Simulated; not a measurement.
Debugging a rigid scan of one bond angle of AlBH4S2, SMILES [AlH2][S]BS (Python API).

The cells in order, each with its output:

**Cell 1**
```python
import dft as az
from ase import Atoms
```

**Cell 2**
```python
atoms = Atoms(["Al", "S", "B", "S", "H", "H", "H", "H"], positions=[
    (-0.6024, 1.516, -0.195),
    (1.285, 0.6564, -0.9616),
    (1.0888, -0.835, 0.1552),
    (0.3389, -2.3833, -0.4528),
    (-2.0299, 1.1747, -0.9306),
    (-0.639, 2.5501, 1.0577),
    (1.5997, -0.8032, 1.2639),
    (-0.949, -1.9329, 0.0074),
])
```

**Cell 3**
```python
# relax first, so that the scan starts from a minimum
first = az.Crystal.molecule_from_ase(atoms).calculation()
first = first.basis(gaussian="cc-pVDZ")
first = first.functional("pbe0")
first = first.relax(force_tolerance=0.02, max_steps=30)
atoms.positions = first.run().report()["positions_ang"]

rows = []
for angle in [85, 95, 105, 115, 125, 140, 160]:
    bent = atoms.copy()
    bent.set_angle(2, 3, 7, angle, indices=[7])
    setup = (
        az.Crystal.molecule_from_ase(bent).calculation()
        .basis(gaussian="cc-pVDZ")
        .functional("pbe0")
    )
    rows.append((angle, setup.run().report["free_energy_ev"]))
floor = min(e for _, e in rows)
for angle, e in rows:
    print(f"angle B2-S3-H7 = {angle:3d} deg   {1000 * (e - floor):9.1f} meV")
```
Output:
```text
Traceback (most recent call last):
  File "<cell 3>", line 6, in <module>
    atoms.positions = first.run().report()["positions_ang"]
                      ~~~~~~~~~~~~~~~~~~^^
TypeError: 'dict' object is not callable
```

Why does it end like this?

The fault: report is a dict, not a method. Mended:

```diff
--- before
+++ after
@@
 first = first.functional("pbe0")
-first = first.relax(force_tolerance=0.02, max_steps=30)
-atoms.positions = first.run().report()["positions_ang"]
+first = first.relax(force_tolerance=0.02, max_steps=80)
+atoms.positions = first.run().report["positions_ang"]
```

The cells in order, each with its output:

(earlier cells as before)

**Cell 3**
```python
# relax first, so that the scan starts from a minimum
first = az.Crystal.molecule_from_ase(atoms).calculation()
first = first.basis(gaussian="cc-pVDZ")
first = first.functional("pbe0")
first = first.relax(force_tolerance=0.02, max_steps=80)
atoms.positions = first.run().report["positions_ang"]

rows = []
for angle in [85, 95, 105, 115, 125, 140, 160]:
    bent = atoms.copy()
    bent.set_angle(2, 3, 7, angle, indices=[7])
    setup = (
        az.Crystal.molecule_from_ase(bent).calculation()
        .basis(gaussian="cc-pVDZ")
        .functional("pbe0")
    )
    rows.append((angle, setup.run().report["free_energy_ev"]))
floor = min(e for _, e in rows)
for angle, e in rows:
    print(f"angle B2-S3-H7 = {angle:3d} deg   {1000 * (e - floor):9.1f} meV")
```
Output:
```text
angle B2-S3-H7 =  85 deg       143.2 meV
angle B2-S3-H7 =  95 deg         0.0 meV
angle B2-S3-H7 = 105 deg         4.7 meV
angle B2-S3-H7 = 115 deg       138.9 meV
angle B2-S3-H7 = 125 deg       382.3 meV
angle B2-S3-H7 = 140 deg       903.7 meV
angle B2-S3-H7 = 160 deg      1704.8 meV
```

The scan is rigid, and the energies are electronic, in a modest basis. The zero is the lowest point of the grid, which needn't be the minimum. It ran for 4 min on 1 thread of Arm Neoverse N1 (shared host), peak memory 0.26 GiB.
